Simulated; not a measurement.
# Nb2SbN: lattice vibrations and screening, part 3 of 4

This session takes Nb2SbN and sets out to find the equilibrium cell, tighten the relaxation for response calculations, compute the phonons at Γ and, if it has a gap, its response to an electric field and read the electric field gradients at the nuclei.

DFT PBE, scalar-relativistic, plane waves, PAW. The steps go on from the part before. This is a trial structure built by rule; it need not be a known or stable form of this composition.

## 5. Relaxing to 0.001 eV/Å, with the smearing for a metal

Response runs need a geometry at rest under their own mesh and occupations; hence this stricter relaxation.

input.yaml

```yaml
crystal:
  lattice:
    - [3.2518102301, 0.0, 0.0]
    - [-1.625905115, 2.8161502676, 0.0]
    - [0.0, 0.0, 6.9277767118]
  atoms:
    - { symbol: Nb, position: [0.3333333333, 0.6666666667, 0.1616411543] }
    - { symbol: Nb, position: [0.6666666667, 0.3333333333, 0.8383588457] }
    - { symbol: Sb, position: [0.0, 0.0, 0.5] }
    - { symbol: "N", position: [0.0, 0.0, 0.0] }
basis:
  ecutwfc: 420
kpoints:
  mp_grid: { grid: [15, 15, 6] }
hamiltonian:
  xc: pbe
scf:
  occupations: { method: fermi_dirac, width: 0.15 }
output:
  forces: true
  stress: true
  eigenvalues: true
relax:
  adjacent_minimum: "off"
  f_tol: 0.001
  max_steps: 60
  cell: { stress_tol: 0.01 }
```

Log:

```text
Warning: RAYON_NUM_THREADS=1 ignored (pool sized by the plan → 1); use --threads N
band count auto-derived: 29 (N_el = 46.0; filled up to band 23; 28 by the electrons, moments and atoms)
Engine: dft, aarch64-unknown-linux-gnu
Pseudopotentials: kind: paw
Pseudopotential: Nb, paw, valence charge 13, recommended cutoff 420 eV (normal), Nb.paw
Pseudopotential: Sb, paw, valence charge 15, recommended cutoff 420 eV (normal), Sb.paw
Pseudopotential: N, paw, valence charge 5, recommended cutoff 420 eV (normal), N.paw
Functional definition: PBE
  parameter kappa = 0.804
  parameter beta = 0.06672455060314922
  exchange = pbe_x(kappa = kappa, mu = beta*pi^2/3)
  correlation = pbe_c(beta = beta)
Crystal: 4 atoms, lattice volume = 63.442 Å³
Basis set: ecut = 420 eV, 1259 PW (Γ), exchange–correlation on 48×48×96 points (8 copies of the dense FFT grid, shifted against one another)
Bands: 29, of which v1, the nominal top of the filled ones, is band 23 counted from 1 (22 counted from 0)
Symmetry: 12 space group operations
Space group: P-3m1 (ITA 164), of the structure as read, at distance tolerance 4.0e-5 Å
k-points: 146 of 1350
Non-local potential: Nb, projectors of the file, l = 0: 3, l = 1: 2, l = 2: 2, l = 3: 1
Non-local potential: Sb, projectors of the file, l = 0: 2, l = 1: 2, l = 2: 2, l = 3: 2
Non-local potential: N, projectors of the file, l = 0: 2, l = 1: 2, l = 2: 1
PAW form: soft (Blöchl's): semilocal exchange-correlation on the pseudo side does not see the compensation charge
PAW one-centre angular grid: Nb, 590 points (default); XC on 64 Gauss nodes
PAW one-centre angular grid: Sb, 590 points (default); XC on 64 Gauss nodes
PAW one-centre angular grid: N, 110 points (default); XC on 64 Gauss nodes
Initial density: superposition of atomic densities (neutral atoms: chi_scale 0, normalization atom), corrected by the library's trained network
Initial wavefunctions: pseudopotential atomic-orbital guess
Functional: x = pbe(κ = 0.804, μ = 0.2195149727645171), c = pbe(β = 0.06672455060314922)
SCF iter   1: F=—  HF=-15975.220461 eV  |F-HF|=—  |Δ(HF+E_count)|=         —  Δρ=7.07e-3  dr2=1.57e-1  ethr=1.77e-3  ⟨swp⟩=5.4  Hψ=18649  notcnv=0
preconditioner: auto → Kerker (q_TF=auto, 2.586 Å⁻¹)  [metal: Δε(μ)=0.015 eV  Ē_g=7.697 eV  σ=0.150 eV  W_gap=0.03  n_scr=22 (ndim 8)  ℏωp=20.8 eV  f_vac=0.000  D(μ)=2.10/eV (n_scr^D=22)]
SCF iter   2: F=—  HF=-15975.208242 eV  |F-HF|=—  |Δ(HF+E_count)|=   1.22e-2  Δρ=4.21e-3  dr2=6.79e-2  ethr=3.41e-4  ⟨swp⟩=1.0  Hψ=5402  notcnv=0
SCF iter   3: F=—  HF=-15975.199097 eV  |F-HF|=—  |Δ(HF+E_count)|=   9.15e-3  Δρ=7.92e-4  dr2=1.25e-3  ethr=1.48e-4  ⟨swp⟩=2.0  Hψ=4737  notcnv=0
SCF iter   4: F=—  HF=-15975.198872 eV  |F-HF|=—  |Δ(HF+E_count)|=   2.25e-4  Δρ=2.35e-4  dr2=3.73e-5  ethr=2.73e-6  ⟨swp⟩=2.0  Hψ=4936  notcnv=0
SCF iter   5: F=—  HF=-15975.198867 eV  |F-HF|=—  |Δ(HF+E_count)|=   4.75e-6  Δρ=5.97e-5  dr2=1.72e-6  ethr=8.12e-8  ⟨swp⟩=2.6  Hψ=7371  notcnv=0
SCF iter   6: F=—  HF=-15975.198867 eV  |F-HF|=—  |Δ(HF+E_count)|=   8.90e-8  Δρ=1.39e-5  dr2=1.41e-7  ethr=2.17e-10  ⟨swp⟩=6.7  Hψ=19236  notcnv=0
SCF iter   7: F=-15975.198867 eV  HF=-15975.198867 eV  |F-HF|=3.20e-9  |Δ(HF+E_count)|=   1.36e-8  Δρ=3.80e-6  dr2=1.04e-8  ethr=2.17e-10  ⟨swp⟩=4.2  Hψ=13293  notcnv=0
SCF 1 converged in 7 iterations: F = -15975.198867 eV  dr2 = 1.04e-8
relax step   1: F+E_penalty+E_count = -15975.19886731 eV  Δ(F+E_penalty+E_count) = +0.000e0 eV  max|allowed force component| = 3.180e-2 eV/Å  Δτ_max = 0.0000 Å  P = +0.298 GPa  Ω = 63.442 Å³  (7 SCF iters, dr2 threshold 1.00e-7 eV, accepted)
Crystal: 4 atoms, lattice volume = 63.596 Å³
Initial density: handed on by an earlier stage of this run
Initial wavefunctions: those handed on with the density
iter 1 solved again at ethr=4.80e-7 eV; its pass at ethr=3.10e-3 eV (dr2=2.21e-4 eV) is discarded
SCF iter   1: F=—  HF=-15975.198811 eV  |F-HF|=—  |Δ(HF+E_count)|=         —  Δρ=3.56e-4  dr2=2.23e-4  ethr=4.80e-7  ⟨swp⟩=2.8  Hψ=21138  notcnv=0
preconditioner: auto → Kerker (q_TF=auto, 2.585 Å⁻¹)  [metal: Δε(μ)=0.026 eV  Ē_g=7.673 eV  σ=0.150 eV  W_gap=0.04  n_scr=22 (ndim 8)  ℏωp=20.8 eV  f_vac=0.000  D(μ)=2.20/eV (n_scr^D=22)]
SCF iter   2: F=—  HF=-15975.198788 eV  |F-HF|=—  |Δ(HF+E_count)|=   2.22e-5  Δρ=1.52e-4  dr2=6.96e-5  ethr=4.80e-7  ⟨swp⟩=1.5  Hψ=4316  notcnv=0
SCF iter   3: F=—  HF=-15975.198779 eV  |F-HF|=—  |Δ(HF+E_count)|=   8.98e-6  Δρ=3.32e-5  dr2=4.86e-6  ethr=1.51e-7  ⟨swp⟩=1.9  Hψ=4605  notcnv=0
iter 4 did not close the SCF: its close was put off for the readings that it lacked (scf_convergence_deferred on its scf_iter line)
SCF iter   4: F=-15975.198779 eV  HF=-15975.198779 eV  |F-HF|=2.82e-8  |Δ(HF+E_count)|=   7.59e-7  Δρ=8.40e-6  dr2=5.15e-8  ethr=1.06e-8  ⟨swp⟩=2.0  Hψ=4906  notcnv=0
iter 5 did not close the SCF: its close was put off for the readings that it lacked (scf_convergence_deferred on its scf_iter line)
SCF iter   5: F=-15975.198779 eV  HF=-15975.198779 eV  |F-HF|=9.50e-10  |Δ(HF+E_count)|=   9.13e-9  Δρ=1.74e-6  dr2=2.51e-9  ethr=1.12e-10  ⟨swp⟩=2.0  Hψ=5459  notcnv=0
SCF iter   6: F=-15975.198779 eV  HF=-15975.198779 eV  |F-HF|=7.28e-11  |Δ(HF+E_count)|=  2.91e-11  Δρ=4.08e-7  dr2=1.35e-10  ethr=5.45e-12  ⟨swp⟩=1.6  Hψ=10249  notcnv=0
SCF 2 converged in 6 iterations: F = -15975.198779 eV  dr2 = 1.35e-10
relax step   2: F+E_penalty+E_count = -15975.19877857 eV  Δ(F+E_penalty+E_count) = +8.874e-5 eV  max|allowed force component| = 3.666e-3 eV/Å  Δτ_max = 0.0005 Å  P = -0.191 GPa  Ω = 63.596 Å³  energy of the carried Pulay correction = -1.616e-4 eV  (6 SCF iters, dr2 threshold 2.61e-7 eV, accepted)
Crystal: 4 atoms, lattice volume = 63.525 Å³
iter 1 solved again at ethr=1.73e-8 eV; its pass at ethr=3.10e-3 eV (dr2=7.97e-6 eV) is discarded
SCF iter   1: F=—  HF=-15975.198895 eV  |F-HF|=—  |Δ(HF+E_count)|=         —  Δρ=9.96e-5  dr2=6.71e-6  ethr=1.73e-8  ⟨swp⟩=2.0  Hψ=21305  notcnv=0
preconditioner: auto → Kerker (q_TF=auto, 2.585 Å⁻¹)  [metal: Δε(μ)=0.025 eV  Ē_g=7.681 eV  σ=0.150 eV  W_gap=0.04  n_scr=22 (ndim 8)  ℏωp=20.8 eV  f_vac=0.000  D(μ)=2.20/eV (n_scr^D=22)]
SCF iter   2: F=—  HF=-15975.198894 eV  |F-HF|=—  |Δ(HF+E_count)|=   7.16e-7  Δρ=4.97e-5  dr2=2.02e-6  ethr=1.46e-8  ⟨swp⟩=2.0  Hψ=4725  notcnv=0
SCF iter   3: F=—  HF=-15975.198894 eV  |F-HF|=—  |Δ(HF+E_count)|=   2.59e-7  Δρ=1.09e-5  dr2=1.88e-7  ethr=4.39e-9  ⟨swp⟩=2.0  Hψ=5423  notcnv=0
iter 4 did not close the SCF: its close was put off for the readings that it lacked (scf_convergence_deferred on its scf_iter line)
SCF iter   4: F=-15975.198894 eV  HF=-15975.198894 eV  |F-HF|=3.09e-9  |Δ(HF+E_count)|=   2.19e-8  Δρ=1.82e-6  dr2=4.10e-9  ethr=4.09e-10  ⟨swp⟩=2.0  Hψ=4827  notcnv=0
iter 5 did not close the SCF: its close was put off for the readings that it lacked (scf_convergence_deferred on its scf_iter line)
SCF iter   5: F=-15975.198894 eV  HF=-15975.198894 eV  |F-HF|=1.56e-10  |Δ(HF+E_count)|=  3.02e-10  Δρ=5.43e-7  dr2=2.21e-10  ethr=8.91e-12  ⟨swp⟩=2.0  Hψ=5515  notcnv=0
SCF iter   6: F=-15975.198894 eV  HF=-15975.198894 eV  |F-HF|=1.09e-11  |Δ(HF+E_count)|=  3.46e-11  Δρ=1.33e-7  dr2=1.46e-11  ethr=1.00e-12  ⟨swp⟩=1.0  Hψ=9818  notcnv=0
SCF 3 converged in 6 iterations: F = -15975.198894 eV  dr2 = 1.46e-11
relax step   3: F+E_penalty+E_count = -15975.19889395 eV  Δ(F+E_penalty+E_count) = -1.154e-4 eV  max|allowed force component| = 6.349e-4 eV/Å  Δτ_max = 0.0005 Å  P = -0.001 GPa  Ω = 63.525 Å³  energy of the carried Pulay correction = -8.689e-5 eV  (6 SCF iters, dr2 threshold 1.01e-7 eV, accepted)
Initial wavefunctions: pseudopotential atomic-orbital guess (no wavefunctions were taken with the density)
iter 1 solved again at ethr=2.35e-8 eV; its pass at ethr=3.10e-3 eV (dr2=1.08e-5 eV) is discarded
SCF iter   1: F=—  HF=-15975.198982 eV  |F-HF|=—  |Δ(HF+E_count)|=         —  Δρ=4.45e-6  dr2=1.86e-9  ethr=2.35e-8  ⟨swp⟩=3.1  Hψ=29578  notcnv=0
preconditioner: auto → Kerker (q_TF=auto, 2.585 Å⁻¹)  [metal: Δε(μ)=0.025 eV  Ē_g=7.680 eV  σ=0.150 eV  W_gap=0.04  n_scr=22 (ndim 8)  ℏωp=20.8 eV  f_vac=0.000  D(μ)=2.20/eV (n_scr^D=22)]
SCF iter   2: F=—  HF=-15975.198981 eV  |F-HF|=—  |Δ(HF+E_count)|=   5.97e-7  Δρ=2.33e-6  dr2=4.36e-10  ethr=4.04e-12  ⟨swp⟩=2.8  Hψ=8328  notcnv=0
SCF iter   3: F=—  HF=-15975.198981 eV  |F-HF|=—  |Δ(HF+E_count)|=  9.93e-10  Δρ=3.46e-7  dr2=2.97e-11  ethr=1.00e-12  ⟨swp⟩=2.4  Hψ=6787  notcnv=0
SCF iter   4: F=—  HF=-15975.198981 eV  |F-HF|=—  |Δ(HF+E_count)|=  1.27e-11  Δρ=1.04e-7  dr2=2.16e-12  ethr=1.00e-12  ⟨swp⟩=1.0  Hψ=4234  notcnv=0
iter 5 did not close the SCF: its close was put off for the readings that it lacked (scf_convergence_deferred on its scf_iter line)
SCF iter   5: F=-15975.198981 eV  HF=-15975.198981 eV  |F-HF|=3.64e-12  |Δ(HF+E_count)|=    0.00e0  Δρ=3.86e-8  dr2=5.70e-13  ethr=1.00e-12  ⟨swp⟩=1.0  Hψ=4234  notcnv=0
iter 6 did not close the SCF: its close was put off for the readings that it lacked (scf_convergence_deferred on its scf_iter line)
SCF iter   6: F=-15975.198981 eV  HF=-15975.198981 eV  |F-HF|=3.64e-12  |Δ(HF+E_count)|=  7.28e-12  Δρ=8.13e-9  dr2=2.44e-14  ethr=1.00e-12  ⟨swp⟩=1.0  Hψ=4234  notcnv=0
iter 7 did not close the SCF: its close was put off for the readings that it lacked (scf_convergence_deferred on its scf_iter line)
SCF iter   7: F=-15975.198981 eV  HF=-15975.198981 eV  |F-HF|=1.82e-12  |Δ(HF+E_count)|=  5.46e-12  Δρ=1.66e-9  dr2=1.67e-15  ethr=1.00e-12  ⟨swp⟩=1.0  Hψ=4234  notcnv=0
iter 8 did not close the SCF: its close was put off for the readings that it lacked (scf_convergence_deferred on its scf_iter line)
SCF iter   8: F=-15975.198981 eV  HF=-15975.198981 eV  |F-HF|=1.82e-12  |Δ(HF+E_count)|=  3.64e-12  Δρ=2.83e-10  dr2=4.71e-17  ethr=1.00e-12  ⟨swp⟩=1.0  Hψ=4234  notcnv=0
SCF iter   9: F=-15975.198981 eV  HF=-15975.198981 eV  |F-HF|=3.64e-12  |Δ(HF+E_count)|=  3.64e-12  Δρ=1.75e-10  dr2=1.81e-17  ethr=1.00e-12  ⟨swp⟩=1.7  Hψ=9513  notcnv=0
SCF 4 converged in 9 iterations: F = -15975.198981 eV  dr2 = 1.81e-17
relax step   4: F+E_penalty+E_count = -15975.19898115 eV  Δ(F+E_penalty+E_count) = -8.720e-5 eV  max|allowed force component| = 6.408e-4 eV/Å  Δτ_max = 0.0000 Å  P = +0.001 GPa  Ω = 63.525 Å³  stress off target by 1.45e-3 GPa  SCF on the basis re-selected at this cell (its energy is not comparable with the rows above)  (9 SCF iters)
basis re-selected at this cell: Δ(F+E_penalty+E_count) = -8.720e-5 eV, ΔP = +0.002 GPa vs the last step (what re-selecting the basis moved, of the pressure what is left beyond the Pulay correction that the steps carried, after the strain that the cell walked since its last selection, with what the two solves' SCF thresholds leave and, on support functions, any second-order correction that the steps lacked; it is no measure of the basis error at this ecutwfc). This SCF's stress stands 1.45e-3 GPa from its target on what of the cell is left free (relax.cell.stress_tol is 1.00e-2 GPa) and its largest allowed force component is 6.41e-4 eV/Å (relax.f_tol is 1.00e-3 eV/Å): within both
SCF converged after 9 iterations
Free energy (F): -15975.198981 eV
Harris-Foulkes:  -15975.198981 eV  (|F-HF|=3.64e-12)
Internal energy: -15975.029259 eV  (E = F + TS)
E sigma→0 (E₀):  -15975.114120 eV
Entropy (-TS):   -0.169722 eV (-42.430 meV/atom)
Fermi energy:    17.115805 eV
--- Per-component energies (eV) ---
  E_band       = -216.351098
  E_kinetic    = 1129.179771
  E_local      = -2892.047678  (includes V_loc(G=0)·N_el)
  E_nonlocal   = 648.063159
  E_hartree    = 1114.871334
  E_xc         = -551.051847
  E_vxc        = -600.807957  (∫ρ·V_xc dr)
  E_paw        = -10850.610581  (= ΣΔE_a)
  E_vpaw       = -730.481174  (= ΣTr[D̂ρ^β])
  E_aug_tail   = 0.000111  (compensation charges beyond the density's cutoff)
  E_ewald      = -4573.433530
  E_smearing   = -0.169722  (= −TS)
  E_closure    = 0.000000  (closes the sum)
  Σ components = -15975.198981   (vs F -15975.198981, Δ=0.00e0)
--- Forces (eV/Å), atoms counted from 1 ---
  atom   1  Nb     0.00000000     0.00000000    -0.00064082
  atom   2  Nb    -0.00000000    -0.00000000     0.00064082
  atom   3  Sb     0.00000000     0.00000000     0.00000000
  atom   4  N      0.00000000     0.00000000     0.00000000
  max |Σ_I F_I| component: 1.08e-19 eV/Å
--- Stress (GPa, compression-positive) ---
        0.001447       0.000000      -0.000000
        0.000000       0.001447      -0.000000
       -0.000000       0.000000      -0.000447
  P = ⅓ Tr σ = 0.0008 GPa (0.008 kbar)
--- Band table (eV; the first three rows and the last of 146) ---
  k-point 0: bands = ["-38.4234", "-38.2890", "-14.9079", "-14.3305", "-14.3305", "-14.2069", "-14.2069", "-14.1630", "-12.0369", "-12.0369", "-11.9777", "-11.9296", "-11.9296", "0.9438", "5.0385", "9.4111", "10.9702", "10.9702", "13.0621", "15.9209", "15.9209", "16.1776", "17.7864", "17.7864", "18.3013", "18.3013", "18.3384", "18.4947", "21.6348"]
  k-point 1: bands = ["-38.4234", "-38.2891", "-14.9062", "-14.3299", "-14.3299", "-14.2076", "-14.2076", "-14.1652", "-12.0369", "-12.0369", "-11.9774", "-11.9296", "-11.9296", "0.9534", "5.0016", "9.5256", "10.9703", "10.9703", "12.8195", "15.8808", "15.8808", "16.3025", "17.7958", "17.7958", "18.3532", "18.4107", "18.4107", "18.7651", "21.6019"]
  k-point 2: bands = ["-38.4233", "-38.2891", "-14.9026", "-14.3287", "-14.3287", "-14.2089", "-14.2089", "-14.1698", "-12.0368", "-12.0368", "-11.9769", "-11.9295", "-11.9295", "0.9729", "4.9296", "9.7866", "10.9705", "10.9705", "12.3534", "15.8071", "15.8071", "16.4683", "17.8148", "17.8148", "18.3823", "18.6370", "18.6370", "19.5488", "21.5370"]
  k-point 145: bands = ["-38.2998", "-38.2998", "-14.8408", "-14.7583", "-14.7583", "-14.4577", "-14.2535", "-14.2535", "-11.9846", "-11.9846", "-11.9535", "-11.9535", "-11.9113", "1.3399", "8.8508", "10.6607", "10.6607", "11.8077", "13.0904", "13.0904", "13.4010", "15.4095", "15.4095", "18.7430", "18.7430", "19.1176", "19.3853", "19.3853", "20.1323"]
--- Relaxed structure (3 steps of the walk, 3 accepted, 1 SCFs on fresh bases) ---
  F+E_penalty+E_count = -15975.19898115 eV   max|allowed force component| = 6.408e-4 eV/Å   (the final SCF, on the basis selected at the relaxed cell)
  cell:  # Å, volume = 63.5246 Å³
    - [3.253782852417861, -2.8885081626938042e-11, 8.41779736244115e-20]
    - [-1.6268914261839154, 2.8178586086065027, -4.2088986811557774e-20]
    - [1.7933586650254112e-19, 1.1151196772347574e-33, 6.928420106006942]
  atoms:
    - { symbol: Nb, position: [0.33333333333333326, 0.6666666666666666, 0.16178581295618905] }
    - { symbol: Nb, position: [0.6666666666666667, 0.3333333333333333, 0.8382141870438109] }
    - { symbol: Sb, position: [-4.2129717533470784e-35, -2.1371484137973712e-36, 0.49999999999999994] }
    - { symbol: N, position: [-2.693662228869566e-35, 1.9234335720108035e-35, -3.912518465840548e-21] }
```

Wall time 51 s (1 thread of an Arm CPU, shared host); peak memory 0.57 GiB.

The steps of the relaxation:

```
step  E - E(step 1) (eV/cell)  largest force component (eV/Å)  pressure (GPa)  volume (Å³)
   1                   0.0000                          0.0318            0.30        63.44
   2                   0.0001                          0.0037           -0.19        63.60
   3                   0.0000                          0.0006            0.00        63.52
   4                  -0.0001                          0.0006            0.00        63.52
```

Step 1 is the start. Step 4 repeats the geometry before it on a plane-wave basis chosen anew for that cell, so its energy need not be comparable with the rows above.

|  | before | after | change |
| --- | --- | --- | --- |
| a (Å) | 3.252 | 3.254 | +0.1 % |
| b (Å) | 3.252 | 3.254 | +0.1 % |
| c (Å) | 6.928 | 6.928 | 0.0 % |
| volume (Å³/atom) | 15.86 | 15.88 | +0.1 % |
| shortest distance (Å) | 2.186 | 2.188 | +0.1 % |
| space group (0.01 Å) | P-3m1 | P-3m1 | same |

The run keeps the 12 symmetry operations of the start, so it could not have lowered the symmetry.

(Part 3 of 4 ends here.)
